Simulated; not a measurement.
# InAsS4: from a guess to a relaxed structure, part 2 of 2

Aim: relax a trial structure of InAsS4 and see where it ends.

DFT PBE, scalar-relativistic, plane waves, PAW. Earlier steps stand in the parts before.

## Step 4: Coarse relaxation, continued

The end of the coarse run is made exact in the group found at a tolerance of 0.06 Å and reduced to its primitive cell.

Contents of input.yaml:

```yaml
crystal:
  lattice:
    - [6.6956892752, 0.0, 0.0]
    - [-3.3478446376, 5.7986370082, 0.0]
    - [0.0, 0.0, 3.3741117966]
  atoms:
    - { symbol: In, position: [0.0, 0.0, 0.0] }
    - { symbol: As, position: [0.3333333333, 0.6666666667, 0.0] }
    - { symbol: S, position: [0.6666666667, 0.3333333333, 0.0] }
    - { symbol: S, position: [0.9996721769, 0.4998360885, 0.5] }
    - { symbol: S, position: [0.5001639115, 0.4998360885, 0.5] }
    - { symbol: S, position: [0.5001639115, 0.0003278231, 0.5] }
basis:
  ecutwfc: 420
kpoints:
  mp_grid: { grid: [3, 3, 6] }
hamiltonian:
  xc: pbe
scf:
  occupations: { method: gaussian, width: 0.1 }
  lower_state_search: "off"
output:
  forces: true
  stress: true
  eigenvalues: true
relax:
  adjacent_minimum: "off"
  f_tol: 0.04
  max_steps: 70
  cell: { stress_tol: 0.4 }
```

The run is started by

```
$ dft run input.yaml --threads 1 --pin off --max-ram 2560MiB --backend cpu --events-out ev --progress --plain --runs-dir out
```

Standard output (excerpt; [...] marks lines left out):

```text
[...]
relax step   4: F+E_penalty+E_count = -14060.29649792 eV  Δ(F+E_penalty+E_count) = +1.252e-4 eV  max|allowed force component| = 7.003e-3 eV/Å  Δτ_max = 0.0000 Å  P = -0.100 GPa  Ω = 129.737 Å³  stress off target by 1.04e-1 GPa  SCF on the basis re-selected at this cell (its energy is not [...]
SCF converged after 4 iterations
Free energy (F): -14060.296498 eV
[...]
E sigma→0 (E₀):  -14060.291844 eV
Entropy (-TS):   -0.009308 eV (-1.551 meV/atom)
Fermi energy:    7.666439 eV
[...]
--- Forces (eV/Å), atoms counted from 1 ---
  atom   1  In     0.00000000     0.00000000     0.00000000
  atom   2  As     0.00000000     0.00000000     0.00000000
  atom   3  S      0.00000000    -0.00000000    -0.00000000
  atom   4  S     -0.00606475    -0.00350149     0.00000000
  atom   5  S      0.00606475    -0.00350149     0.00000000
[...]
--- Band table (eV; the first three rows and the last of 12) ---
[...]
--- Relaxed structure (3 steps of the walk, 3 accepted, 1 SCFs on fresh bases) ---
  F+E_penalty+E_count = -14060.29649792 eV   max|allowed force component| = 7.003e-3 eV/Å   (the final SCF, on the basis selected at the relaxed cell)
  cell:  # Å, volume = 129.7369 Å³
    - [6.7030784479414445, 8.203629691393148e-19, 2.5390751170632893e-34]
    - [-3.3515392239707222, 5.805036219477258, 1.315618100637925e-36]
    - [1.2794983388261946e-34, 7.463740309819467e-35, 3.3341443116264604]
  atoms:
    - { symbol: In, position: [1.542483015816073e-17, -9.089228212777853e-17, 2.967364920549937e-67] }
    - { symbol: As, position: [0.3333333333333334, 0.6666666666666667, 0.0] }
    - { symbol: S, position: [0.6666666666666665, 0.33333333333333326, 0.0] }
    - { symbol: S, position: [1.0006412668323361, 0.5003206334161681, 0.5] }
    - { symbol: S, position: [0.49967936658383194, 0.5003206334161681, 0.5] }
    - { symbol: S, position: [0.4996793665838319, -0.0006412668323362151, 0.5] }
```

Wall time 15 s (1 thread of Intel Xeon Platinum 8488C (Sapphire Rapids), shared host); peak memory 0.44 GiB.

## Step 5: Final relaxation

The end of the coarse run is made exact in the group found at a tolerance of 0.06 Å and reduced to its primitive cell.

Contents of input.yaml:

```yaml
crystal:
  lattice:
    - [6.7030784479, 0.0, 0.0]
    - [-3.351539224, 5.8050362195, 0.0]
    - [0.0, 0.0, 3.3341443116]
  atoms:
    - { symbol: In, position: [0.0, 0.0, 0.0] }
    - { symbol: As, position: [0.3333333333, 0.6666666667, 0.0] }
    - { symbol: S, position: [0.6666666667, 0.3333333333, 0.0] }
    - { symbol: S, position: [0.0006412668, 0.5003206334, 0.5] }
    - { symbol: S, position: [0.4996793666, 0.5003206334, 0.5] }
    - { symbol: S, position: [0.4996793666, 0.9993587332, 0.5] }
basis:
  ecutwfc: 420
kpoints:
  mp_grid: { grid: [6, 6, 12] }
hamiltonian:
  xc: pbe
scf:
  occupations: { method: gaussian, width: 0.1 }
output:
  forces: true
  stress: true
  eigenvalues: true
relax:
  adjacent_minimum: "off"
  f_tol: 0.01
  max_steps: 80
  cell: { stress_tol: 0.05 }
```

The run is started by

```
$ dft run input.yaml --threads 1 --pin off --max-ram 2560MiB --backend cpu --events-out ev --progress --plain --runs-dir out
```

Standard output (excerpt; [...] marks lines left out):

```text
Warning: RAYON_NUM_THREADS=1 ignored (pool sized by the plan → 1); use --threads N
[...]
Pseudopotentials: kind: paw
Pseudopotential: In, paw, valence charge 13, recommended cutoff 420 eV (normal), In.paw
Pseudopotential: As, paw, valence charge 15, recommended cutoff 420 eV (normal), As.paw
Pseudopotential: S, paw, valence charge 6, recommended cutoff 420 eV (normal), S.paw
Functional definition: PBE
[...]
Crystal: 6 atoms, lattice volume = 129.737 Å³
Basis set: ecut = 420 eV, 2555 PW (Γ), exchange–correlation on 90×90×48 points (8 copies of the dense FFT grid, shifted against one another)
Bands: 32, of which v1, the nominal top of the filled ones, is band 26 counted from 1 (25 counted from 0)
Symmetry: 12 space group operations
Space group: P-6m2 (ITA 187), of the structure as read, at distance tolerance 5.1e-5 Å
k-points: 49 of 432 (time reversal used)
[...]
        0.000000       0.000000      -0.006716
  P = ⅓ Tr σ = -0.0026 GPa (-0.026 kbar)
--- Band table (eV; the first three rows and the last of 49) ---
[...]
--- Relaxed structure (3 steps of the walk, 3 accepted, 1 SCFs on fresh bases) ---
  F+E_penalty+E_count = -14060.33730218 eV   max|allowed force component| = 3.265e-4 eV/Å   (the final SCF, on the basis selected at the relaxed cell)
  cell:  # Å, volume = 129.5384 Å³
    - [6.6798041842904174, 2.876714545508108e-11, 0.0]
    - [-3.3399020921701226, 5.7848801158867085, 0.0]
    - [0.0, 0.0, 3.352279985743378]
  atoms:
    - { symbol: In, position: [-3.085280526564877e-21, -7.782051448349524e-22, 0.0] }
    - { symbol: As, position: [0.3333333333333333, 0.6666666666666666, 0.0] }
    - { symbol: S, position: [0.6666666666666666, 0.3333333333333333, 0.0] }
    - { symbol: S, position: [0.0012560372540131315, 0.5006280186270066, 0.49999999999999994] }
    - { symbol: S, position: [0.49937198137299343, 0.5006280186270065, 0.49999999999999994] }
    - { symbol: S, position: [0.4993719813729935, 0.9987439627459868, 0.49999999999999994] }
```

Wall time 64 s (1 thread of Intel Xeon Platinum 8488C (Sapphire Rapids), shared host); peak memory 0.53 GiB.

Step by step:

| step | energy from step 1 (eV/cell) | largest force component (eV/Å) | pressure (GPa) | volume (Å³) |
| --- | --- | --- | --- | --- |
| 1 | 0.0000 | 0.0440 | -0.02 | 129.74 |
| 2 | -0.0020 | 0.0026 | -0.02 | 129.52 |
| 3 | -0.0022 | 0.0003 | 0.00 | 129.54 |
| 4 | -0.0021 | 0.0003 | 0.00 | 129.54 |

Step 1 is the start. Step 4 repeats the geometry before it on a plane-wave basis chosen anew for that cell, so its energy need not be comparable with the rows above.

|  | before | after | change |
| --- | --- | --- | --- |
| a (Å) | 6.703 | 6.680 | -0.3 % |
| b (Å) | 6.703 | 6.680 | -0.3 % |
| c (Å) | 3.334 | 3.352 | +0.5 % |
| volume (Å³/atom) | 21.62 | 21.59 | -0.2 % |
| shortest distance (Å) | 2.551 | 2.549 | -0.1 % |
| space group (0.01 Å) | P-6m2 | P-6m2 | same |

The run keeps the 12 symmetry operations of the start, so it could not have lowered the symmetry.

## Step 6: Changed: occupations.method methfessel_paxton, occupations.width 0.001

Contents of input.yaml:

```yaml
crystal:
  lattice:
    - [6.6798041843, 0.0, 0.0]
    - [-3.3399020922, 5.7848801159, 0.0]
    - [0.0, 0.0, 3.3522799857]
  atoms:
    - { symbol: In, position: [0.0, 0.0, 0.0] }
    - { symbol: As, position: [0.3333333333, 0.6666666667, 0.0] }
    - { symbol: S, position: [0.6666666667, 0.3333333333, 0.0] }
    - { symbol: S, position: [0.0012560373, 0.5006280186, 0.5] }
    - { symbol: S, position: [0.4993719814, 0.5006280186, 0.5] }
    - { symbol: S, position: [0.4993719814, 0.9987439627, 0.5] }
basis:
  ecutwfc: 420
kpoints:
  mp_grid: { grid: [6, 6, 12] }
hamiltonian:
  xc: pbe
scf:
  occupations: { method: methfessel_paxton, width: 0.001 }
output:
  forces: true
  eigenvalues: true
  stress: true
```

The run is started by

```
$ dft run input.yaml --threads 1 --pin off --max-ram 2560MiB --backend cpu --events-out ev --progress --plain --runs-dir out
```

Standard output (excerpt; [...] marks lines left out):

```text
Warning: RAYON_NUM_THREADS=1 ignored (pool sized by the plan → 1); use --threads N
[...]
Pseudopotentials: kind: paw
Pseudopotential: In, paw, valence charge 13, recommended cutoff 420 eV (normal), In.paw
Pseudopotential: As, paw, valence charge 15, recommended cutoff 420 eV (normal), As.paw
Pseudopotential: S, paw, valence charge 6, recommended cutoff 420 eV (normal), S.paw
Functional definition: PBE
[...]
Crystal: 6 atoms, lattice volume = 129.538 Å³
Basis set: ecut = 420 eV, 2507 PW (Γ), exchange–correlation on 90×90×48 points (8 copies of the dense FFT grid, shifted against one another)
Bands: 32, of which v1, the nominal top of the filled ones, is band 26 counted from 1 (25 counted from 0)
Symmetry: 12 space group operations
Space group: P-6m2 (ITA 187), of the structure as read, at distance tolerance 5.1e-5 Å
k-points: 49 of 432 (time reversal used)
[...]
SCF converged after 7 iterations
Stability not checked: this state was not tested for a lower state beside it, because cold or Methfessel-Paxton smearing, or corrected tetrahedra, fill the levels in a way that the test cannot read (fill_not_monotonic; see scf.lower_state_search)
Free energy (F): -14060.332450 eV
[...]
E sigma→0 (E₀):  -14060.332448 eV
Entropy (-TS):   -0.000008 eV (-0.001 meV/atom)
Fermi energy:    7.710727 eV
[...]
--- Forces (eV/Å), atoms counted from 1 ---
  atom   1  In     0.00000000    -0.00000000     0.00000000
  atom   2  As     0.00000000    -0.00000000     0.00000000
  atom   3  S      0.00000000     0.00000000     0.00000000
  atom   4  S     -0.00837129    -0.00483317     0.00000000
  atom   5  S      0.00837129    -0.00483317     0.00000000
  atom   6  S     -0.00000000     0.00966633     0.00000000
[...]
--- Stress (GPa, compression-positive) ---
        0.061821       0.000000       0.000000
        0.000000       0.061821       0.000000
        0.000000       0.000000      -0.226385
  P = ⅓ Tr σ = -0.0342 GPa (-0.342 kbar)
--- Band table (eV; the first three rows and the last of 49) ---
[...]
```

Wall time 15 s (1 thread of Intel Xeon Platinum 8488C (Sapphire Rapids), shared host); peak memory 0.5 GiB.

```
    run     ending       energy change  pressure (GPa)  gap (eV)  force (eV/Å)  cycles  time
 step 5  converged                   0             0.0      0.00          0.00       -  64 s
variant  converged  0.0 meV/atom (σ→0)             0.0      0.00          0.01       7  15 s
```

Changing the smearing hardly moves the energy: 0.0 meV/atom.

## Step 7: What came out

The summary covers parts 1 to 2. Changes of volume or cell count from the first structure of part 1.

| quantity | value |
| --- | --- |
| symmetry at the end (tolerance 0.05 Å) | space group P-6m2 (No. 187) |
| conventional cell | a = 6.680 Å, b = 6.680 Å, c = 3.352 Å, α = 90.00°, β = 90.00°, γ = 120.00° |
| volume | 21.59 Å³/atom |
| energy over the elements | +0.31 eV/atom |
| gap on the mesh | none (metal) |

In words: The space group P-6m2 (No. 187) is kept, and the volume per atom shrinks by 10.9 % from the first guess. The formation energy is positive, so the separate elements lie lower. No finished test with a distortion of lower symmetry is shown, so the end may be a saddle point.
